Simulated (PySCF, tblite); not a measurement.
**C₈H₁₁O₂P: geometry, infrared bands and NMR shifts**

What infrared bands and NMR shifts should C₈H₁₁O₂P (`COC1C=CP(C(C)=O)C=C1`) show?

Computed with tblite 0.8.0 and PySCF 2.14.0, with density-fitted response routines of our own, on a single molecule in the gas phase. Atoms are numbered from 0 throughout.

### Step 1. The molecule as given

22 atoms, charge 0, multiplicity 1; geometry from: force field or distance geometry start.

Bonds of the start (Å): C0–O1 1.36, O1–C2 1.41, C2–C3 1.44, C3–C4 1.34, C4–P5 1.84, P5–C6 1.86, C6–C7 1.48, C6–O8 1.23, P5–C9 1.86, C9–C10 1.33, C10–C2 1.47, C0–H11 1.12, C0–H12 1.10, C0–H13 1.11, C2–H14 1.13, C3–H15 1.08, C4–H16 1.08, C7–H17 1.10, C7–H18 1.11, C7–H19 1.09, C9–H20 1.06, C10–H21 1.10.

### Step 2. Optimising the geometry with GFN2-xTB

Job settings and geometry (Å):

```
{"job": {"kind": "relax", "xc": "GFN2-xTB", "basis": "xTB"}, "charge": 0, "multiplicity": 1}
C     -3.675100     0.735100    -0.136700
O     -2.322900     0.791900    -0.309000
C     -1.635700    -0.373300     0.073300
C     -0.956900    -1.058600    -1.000700
C      0.323300    -0.850600    -1.334500
P      1.189400     0.442500    -0.352300
C      2.912700    -0.180000    -0.033700
C      4.122200     0.605100    -0.381900
O      3.005200    -1.287600     0.495000
C      0.372300     0.359500     1.321700
C     -0.901300    -0.026400     1.298100
H     -4.103300     1.713200    -0.462500
H     -4.206900    -0.078200    -0.652600
H     -3.887400     0.673000     0.955900
H     -2.468400    -1.055700     0.423400
H     -1.472000    -1.828100    -1.566100
H      0.809400    -1.387800    -2.141900
H      4.173900     0.615700    -1.481100
H      5.013000     0.048700    -0.015900
H      4.158000     1.613900     0.017700
H      0.925300     0.618700     2.193500
H     -1.385100    -0.071500     2.287700
```

Command:

```console
$ OMP_NUM_THREADS=1 python probes_run.py task.json out
```

One launch serves the whole session: the jobs run in the order shown.

Standard output:

```text
step      E/eV     max force
  0    -905.35887    3.475
  1    -905.72189    3.037
  2    -905.85697    1.360
  3    -905.94518    0.668
  4    -906.01737    0.557
  5    -906.04745    0.493
  6    -906.08653    0.466
  7    -906.11350    0.282
  8    -906.12637    0.265
  9    -906.13894    0.313
 10    -906.14986    0.408
 11    -906.16152    0.345
 12    -906.17111    0.269
 13    -906.17769    0.198
 14    -906.18249    0.188
 15    -906.18662    0.175
 16    -906.19028    0.142
 17    -906.19329    0.116
 18    -906.19571    0.143
 19    -906.19772    0.138
 20    -906.19933    0.106
 21    -906.20071    0.087
 22    -906.20213    0.099
 23    -906.20375    0.138
 24    -906.20564    0.139
 25    -906.20795    0.117
 26    -906.21096    0.114
 27    -906.21464    0.142
 28    -906.21800    0.131
 29    -906.22011    0.092
 30    -906.22141    0.085
 31    -906.22252    0.076
 32    -906.22371    0.087
 33    -906.22487    0.095
 34    -906.22582    0.084
 35    -906.22658    0.066
 36    -906.22725    0.062
 37    -906.22784    0.057
 38    -906.22830    0.062
 39    -906.22875    0.060
 40    -906.22928    0.055
 41    -906.22984    0.056
 42    -906.23032    0.046
 43    -906.23069    0.045
 44    -906.23110    0.051
 45    -906.23170    0.068
 46    -906.23257    0.081
 47    -906.23357    0.077
 48    -906.23450    0.071
 49    -906.23540    0.071
 50    -906.23634    0.084
 51    -906.23727    0.061
 52    -906.23804    0.056
 53    -906.23874    0.064
 54    -906.23965    0.091
 55    -906.24119    0.117
 56    -906.24372    0.136
 57    -906.24733    0.151
 58    -906.25140    0.200
 59    -906.23851    0.640
 60    -906.25857    0.211
 61    -906.26250    0.196
 62    -906.27297    0.364
 63    -906.27843    0.134
 64    -906.28237    0.120
 65    -906.28728    0.293
 66    -906.29072    0.117
 67    -906.29356    0.096
 68    -906.29731    0.101
 69    -906.29871    0.096
 70    -906.30076    0.078
 71    -906.30239    0.091
 72    -906.30381    0.099
 73    -906.30504    0.137
 74    -906.30627    0.128
 75    -906.30774    0.086
 76    -906.30922    0.073
 77    -906.31002    0.056
 78    -906.31073    0.061
 79    -906.31139    0.052
 80    -906.31192    0.037
 81    -906.31234    0.041
 82    -906.31281    0.050
 83    -906.31339    0.061
 84    -906.31420    0.062
 85    -906.31519    0.067
 86    -906.31602    0.151
 87    -906.31717    0.091
 88    -906.31857    0.085
 89    -906.32121    0.088
 90    -906.32253    0.079
 91    -906.32456    0.116
 92    -906.32641    0.128
 93    -906.32929    0.203
 94    -906.33332    0.209
 95    -906.33720    0.494
 96    -906.34407    0.192
 97    -906.35002    0.226
 98    -906.35625    0.231
 99    -906.36142    0.236
100    -906.36446    0.583
101    -906.36936    0.234
102    -906.37391    0.108
103    -906.38098    0.180
104    -906.38731    0.303
105    -906.39376    0.157
106    -906.39876    0.257
107    -906.40318    0.222
108    -906.40729    0.167
109    -906.41259    0.177
110    -906.41902    0.158
111    -906.42211    0.127
112    -906.42574    0.133
113    -906.42656    0.355
114    -906.42970    0.428
115    -906.43225    0.163
116    -906.43386    0.098
117    -906.43738    0.114
118    -906.43960    0.096
119    -906.44210    0.113
120    -906.44431    0.184
121    -906.44655    0.163
122    -906.44841    0.104
123    -906.45051    0.112
124    -906.45307    0.141
125    -906.45582    0.188
126    -906.45840    0.155
127    -906.46073    0.112
128    -906.46270    0.103
129    -906.46448    0.125
130    -906.46667    0.105
131    -906.46929    0.105
132    -906.47309    0.188
133    -906.47698    0.252
134    -906.48237    0.280
135    -906.48432    0.276
136    -906.48957    0.119
137    -906.49159    0.133
138    -906.49381    0.114
139    -906.49493    0.130
140    -906.49704    0.093
141    -906.49821    0.115
142    -906.49899    0.059
143    -906.49952    0.063
144    -906.50010    0.044
145    -906.50076    0.059
146    -906.50121    0.039
147    -906.50167    0.035
148    -906.50225    0.044
149    -906.50256    0.037
150    -906.50284    0.028
151    -906.50305    0.026
152    -906.50326    0.028
153    -906.50346    0.031
154    -906.50369    0.034
155    -906.50393    0.030
156    -906.50414    0.042
157    -906.50430    0.034
158    -906.50440    0.037
159    -906.50452    0.029
160    -906.50469    0.028
161    -906.50489    0.030
162    -906.50509    0.026
163    -906.50524    0.024
164    -906.50534    0.020
165    -906.50542    0.019
166    -906.50552    0.020
167    -906.50562    0.023
168    -906.50571    0.025
169    -906.50579    0.023
170    -906.50586    0.021
171    -906.50593    0.026
172    -906.50600    0.023
173    -906.50606    0.025
174    -906.50610    0.016
175    -906.50613    0.020
176    -906.50616    0.013
177    -906.50618    0.011
178    -906.50620    0.011
179    -906.50621    0.009
```

The steps of the relaxation: (not every step is listed)

```tsv
step	energy from step 0 (eV)	largest force (eV/Å)
0	0.0000	3.4747
1	-0.3630	3.0374
2	-0.4981	1.3595
3	-0.5863	0.6678
4	-0.6585	0.5567
5	-0.6886	0.4927
6	-0.7277	0.4658
7	-0.7546	0.2824
8	-0.7675	0.2655
24	-0.8468	0.1393
40	-0.8704	0.0549
56	-0.8849	0.1359
72	-0.9449	0.0988
88	-0.9597	0.0851
104	-1.0284	0.3028
120	-1.0854	0.1841
136	-1.1307	0.1191
152	-1.1444	0.0281
168	-1.1468	0.0254
174	-1.1472	0.0164
175	-1.1473	0.0199
176	-1.1473	0.0135
177	-1.1473	0.0114
178	-1.1473	0.0112
179	-1.1473	0.0094
```

Distances of close pairs at the start and the end, largest changes first:

```tsv
bond	before (Å)	after (Å)	change (Å)
C2–C3	1.444	1.507	+0.064
P5–C9	1.865	1.813	-0.051
C2–C10	1.470	1.513	+0.043
C0–O1	1.364	1.405	+0.040
C2–H14	1.132	1.098	-0.035
C0–H11	1.116	1.088	-0.028
C6–O8	1.231	1.204	-0.027
C7–H18	1.112	1.088	-0.024
```

The next job starts from the end point, and lists it.

### Step 3. Harmonic vibrations with GFN2-xTB

Job settings and geometry (Å):

```
{"job": {"kind": "ir", "xc": "GFN2-xTB", "basis": "xTB"}, "charge": 0, "multiplicity": 1}
C     -2.877469     1.226046    -0.019444
O     -1.888729     0.469717    -0.670264
C     -1.712124    -0.841277    -0.144307
C     -0.654229    -1.460740    -1.021012
C      0.507775    -0.825845    -1.103279
P      0.702175     0.669158    -0.090443
C      2.491984     0.446924     0.400681
C      3.474220     0.578790    -0.728970
O      2.816034     0.339692     1.555508
C     -0.042914    -0.037641     1.403863
C     -1.150131    -0.751257     1.257685
H     -2.911211     2.185931    -0.530604
H     -3.855644     0.735968    -0.094422
H     -2.637897     1.385130     1.037461
H     -2.659041    -1.395407    -0.174399
H     -0.883359    -2.369375    -1.553975
H      1.310394    -1.148018    -1.748632
H      3.002747     0.401649    -1.692439
H      4.316586    -0.093585    -0.580126
H      3.853441     1.600898    -0.713707
H      0.450819     0.153540     2.344364
H     -1.663836    -1.250912     2.064044
```

Standard output:

```text
mode    cm-1     km/mol
  1     -49.3      2.70
  2      51.3      3.98
  3      72.8      2.55
  4     109.5      6.96
  5     142.6      5.82
  6     154.3      0.05
  7     200.1      3.98
  8     236.3      9.51
  9     294.0      3.14
 10     317.6      9.20
 11     351.4      3.79
 12     385.9      0.74
 13     419.9      1.52
 14     453.7      9.61
 15     482.3     14.10
 16     529.5      6.76
 17     594.1      1.25
 18     623.6     12.71
 19     703.4      0.65
 20     710.8      7.68
 21     745.3     15.46
 22     774.8      5.66
 23     812.9     19.88
 24     850.7      3.31
 25     861.7      0.83
 26     921.1     11.75
 27     943.8     52.15
 28     984.2     14.51
 29     995.8     20.29
 30    1013.9      9.36
 31    1085.0    118.39
 32    1089.3    145.51
 33    1100.8     15.81
 34    1119.9      6.17
 35    1134.4      4.18
 36    1165.3      8.49
 37    1235.8      2.04
 38    1254.5      1.96
 39    1263.7      7.82
 40    1293.3     13.52
 41    1359.1     36.03
 42    1400.4      0.03
 43    1439.9      5.67
 44    1449.9      6.85
 45    1465.6      5.98
 46    1485.4      2.51
 47    1617.1     11.04
 48    1648.4      6.42
 49    1734.2    358.05
 50    2893.5     66.53
 51    2910.9     58.56
 52    2934.7     41.58
 53    3003.7      3.21
 54    3028.2      1.54
 55    3031.1     11.63
 56    3037.1     16.62
 57    3065.5      6.08
 58    3069.1     10.09
 59    3083.2     31.09
 60    3089.2     35.66
```

Which atoms move in the most intense modes:

```tsv
cm⁻¹	km/mol	atoms
944	52.1	H19 35 %, C6 20 %, C7 18 %, H18 16 %
1085	118.4	O1 39 %, C0 24 %, H20 11 %
1089	145.5	C6 40 %, H18 21 %, C7 18 %
1359	36.0	H18 30 %, H19 30 %, H17 21 %, C7 19 %
1734	358.1	C6 60 %, O8 39 %
2894	66.5	H14 93 %
2911	58.6	H12 75 %, H13 16 %
2935	41.6	H13 77 %, H12 18 %
```

### Step 4. Chemical shifts: PBE0/pcSseg-1

Same as in step 3 but for these lines:

```diff
@@ -1,2 +1,2 @@
-{"job": {"kind": "ir", "xc": "GFN2-xTB", "basis": "xTB"}, "charge": 0, "multiplicity": 1}
+{"job": {"kind": "nmr", "xc": "PBE0", "basis": "pcSseg-1"}, "charge": 0, "multiplicity": 1}
 C     -2.877469     1.226046    -0.019444
```

Level: GIAO PBE0/pcSseg-1 NMR shielding, non-relativistic, gas phase.

Standard output:

```text
coarse grid: 19304 points
cycle   1  E = -802.1985616876  dE =  1.829e+00  |g| = 9.441e-01  |ddm| = 4.419e+00
cycle   2  E = -801.7129329747  dE =  4.856e-01  |g| = 1.839e+00  |ddm| = 2.837e+00
cycle   3  E = -802.3644155318  dE = -6.515e-01  |g| = 2.514e-01  |ddm| = 2.211e+00
cycle   4  E = -802.3764470006  dE = -1.203e-02  |g| = 1.052e-01  |ddm| = 3.183e-01
cycle   5  E = -802.3783635073  dE = -1.917e-03  |g| = 3.440e-02  |ddm| = 1.152e-01
cycle   6  E = -802.3785994282  dE = -2.359e-04  |g| = 8.819e-03  |ddm| = 3.394e-02
cycle   7  E = -802.3786162302  dE = -1.680e-05  |g| = 3.793e-03  |ddm| = 1.345e-02
cycle   8  E = -802.3786197122  dE = -3.482e-06  |g| = 9.898e-04  |ddm| = 4.840e-03
final grid: 183104 points
cycle   9  E = -802.4682671922  dE = -3.211e-05  |g| = 1.672e-02  |ddm| = 4.714e-02
cycle  10  E = -802.4681714055  dE =  9.579e-05  |g| = 2.822e-02  |ddm| = 3.533e-02
cycle  11  E = -802.4683197053  dE = -1.483e-04  |g| = 3.967e-03  |ddm| = 2.483e-02
cycle  12  E = -802.4683228636  dE = -3.158e-06  |g| = 6.083e-04  |ddm| = 3.816e-03
cycle  13  E = -802.4683229326  dE = -6.907e-08  |g| = 2.320e-04  |ddm| = 8.634e-04
cycle  14  E = -802.4683229431  dE = -1.043e-08  |g| = 6.311e-05  |ddm| = 2.521e-04
cycle  15  E = -802.4683229439  dE = -8.260e-10  |g| = 2.642e-05  |ddm| = 8.297e-05
converged SCF energy = -802.4683229439

GIAO shielding tensors (ppm)
atom      isotropic    diamagn.    paramagn.     s11        s22        s33       span
  0 C      130.528     243.592    -113.065     99.453    106.549    185.580     86.127
  1 O      285.599     401.862    -116.263    229.428    282.489    344.880    115.453
  2 C      111.618     252.334    -140.716     88.935     91.387    154.532     65.597
  3 C       46.369     252.564    -206.195    -62.268     42.051    159.325    221.593
  4 C       42.891     261.632    -218.742    -83.333     43.246    168.759    252.093
  5 P      316.303     967.897    -651.595    210.959    309.457    428.491    217.532
  6 C      -39.440     257.138    -296.577   -119.875    -88.272     89.827    209.701
  7 C      155.511     252.085     -96.574    134.824    144.794    186.916     52.092
  8 O     -389.158     400.088    -789.247  -1093.589   -422.743    348.857   1442.446
  9 C       38.280     261.456    -223.175    -93.496     34.152    174.185    267.680
 10 C       47.807     256.138    -208.331    -60.842     45.192    159.072    219.915
 11 H       28.541      28.711      -0.170     24.277     25.813     35.534     11.257
 12 H       28.822      28.048       0.774     24.638     25.878     35.950     11.313
 13 H       28.571      29.823      -1.253     24.177     27.559     33.976      9.799
 14 H       27.227      33.387      -6.160     24.445     24.886     32.351      7.906
 15 H       24.831      31.850      -7.019     22.570     24.946     26.978      4.407
 16 H       24.238      32.438      -8.201     21.469     23.951     27.293      5.824
 17 H       28.757      31.050      -2.293     25.114     29.593     31.565      6.451
 18 H       29.601      26.996       2.605     26.293     27.413     35.097      8.804
 19 H       29.372      27.020       2.352     26.762     27.129     34.226      7.464
 20 H       23.481      32.740      -9.259     21.377     22.756     26.310      4.934
 21 H       25.024      33.302      -8.278     22.861     25.376     26.835      3.974
```

It took 1.9 min on 1 thread of Arm Neoverse N1, shared host; peak memory 1.3 GiB.

The references, computed at this level on geometries of the same kind, shield at (ppm): 1H TMS 31.72, 13C TMS 186.9, 17O H2O 336.1, 31P H3PO4 318.4. Their shielding less the atom's gives the shift. The references are single molecules in the gas phase, so shifts against H2O, NH3 or PH3 are not on the usual liquid scales. Atoms listed in one row are averaged.

```tsv
atoms	environment	σ (ppm)	δ (ppm)	δ scaled to CDCl3
C6	carbonyl carbon	-39.4	226.4	219.0
C4, C9	alkene CH	40.6	146.3	140.9
C3, C10	alkene CH	47.1	139.8	134.6
C2	allylic sp3 CH bonded to O	111.6	75.3	71.6
C0	methyl carbon bonded to O	130.5	56.4	53.1
C7	methyl carbon α to a carbonyl	155.5	31.4	28.7
H16, H20	hydrogen on an alkene CH	23.86	7.86	7.51
H15, H21	hydrogen on an alkene CH	24.93	6.79	6.51
H14	hydrogen on an allylic sp3 CH bonded to O	27.23	4.49	4.34
H11, H12, H13	hydrogen on a methyl carbon bonded to O	28.64	3.07	3.00
H17, H18, H19	hydrogen on a methyl carbon α to a carbonyl	29.24	2.47	2.44
O8	carbonyl oxygen	-389.2	725.2	–
O1	ether oxygen	285.6	50.5	–
P5	phosphorus bonded to 3 C, in a 6-membered ring	316.3	2.1	–
```

The scaled column applies a straight-line fit of computed shieldings to shifts measured in CDCl3 (root-mean-square error 0.16 ppm for H, 1.9 ppm for C).

The run also stored atomic charges by several schemes (e):

```tsv
atoms	Mulliken	IAO	Hirshfeld	ESP fit
C0	-0.01	-0.21	-0.05	-0.20
O1	-0.49	-0.38	-0.12	-0.30
C2	-0.07	0.06	0.04	0.55
C3, C10	-0.02	-0.17	-0.06	-0.42
C4, C9	-0.33	-0.33	-0.10	-0.08
P5	0.54	0.51	0.15	-0.16
C6	-0.01	0.21	0.12	0.71
C7	-0.25	-0.48	-0.13	-0.82
O8	-0.35	-0.41	-0.23	-0.49
```

Mayer bond orders: C0–O1 0.92, O1–C2 0.91, C2–C3 1.02, C3–C4 1.86, C4–P5 0.96, P5–C6 0.85, C6–C7 0.98, C6–O8 1.96, P5–C9 0.99, C9–C10 1.81, C10–C2 0.99.

Ring of atoms C2, C3, C4, P5, C9, C10: NICS(0) -3.7, NICS(1) -7.2, NICS(1)zz -12.6 ppm.

The two faces differ (NICS(1)zz -9.8 and -15.4 ppm).

### Step 5. Outcome

```
                                 quantity                                      value
strongest single infrared mode (GFN2-xTB)                      1734 cm⁻¹, 358 km/mol
             zero-point energy (GFN2-xTB)                             106.1 kcal/mol
   13C shifts against TMS (PBE0/pcSseg-1)  226.4, 146.3, 139.8, 75.3, 56.4, 31.4 ppm
    1H shifts against TMS (PBE0/pcSseg-1)           7.86, 6.79, 4.49, 3.07, 2.47 ppm
   17O shifts against H2O (PBE0/pcSseg-1)                            725.2, 50.5 ppm
 31P shifts against H3PO4 (PBE0/pcSseg-1)                                    2.1 ppm
```

In words: The optimisation took 179 steps and gained 1.147 eV; among the bonded pairs, C2–C3 changed most, from 1.444 to 1.507 Å. The lowest mode is imaginary (49i cm⁻¹), so the xTB geometry is not a minimum. The strongest single mode, at 1734 cm⁻¹, moves mainly C6 and O8. Unscaled tight-binding wavenumbers are off by several per cent, some by more. Its intensities can rank the bands wrongly. At PBE0/pcSseg-1: The widest tensor belongs to O8: span 1442 ppm, with a paramagnetic part of -789 ppm.
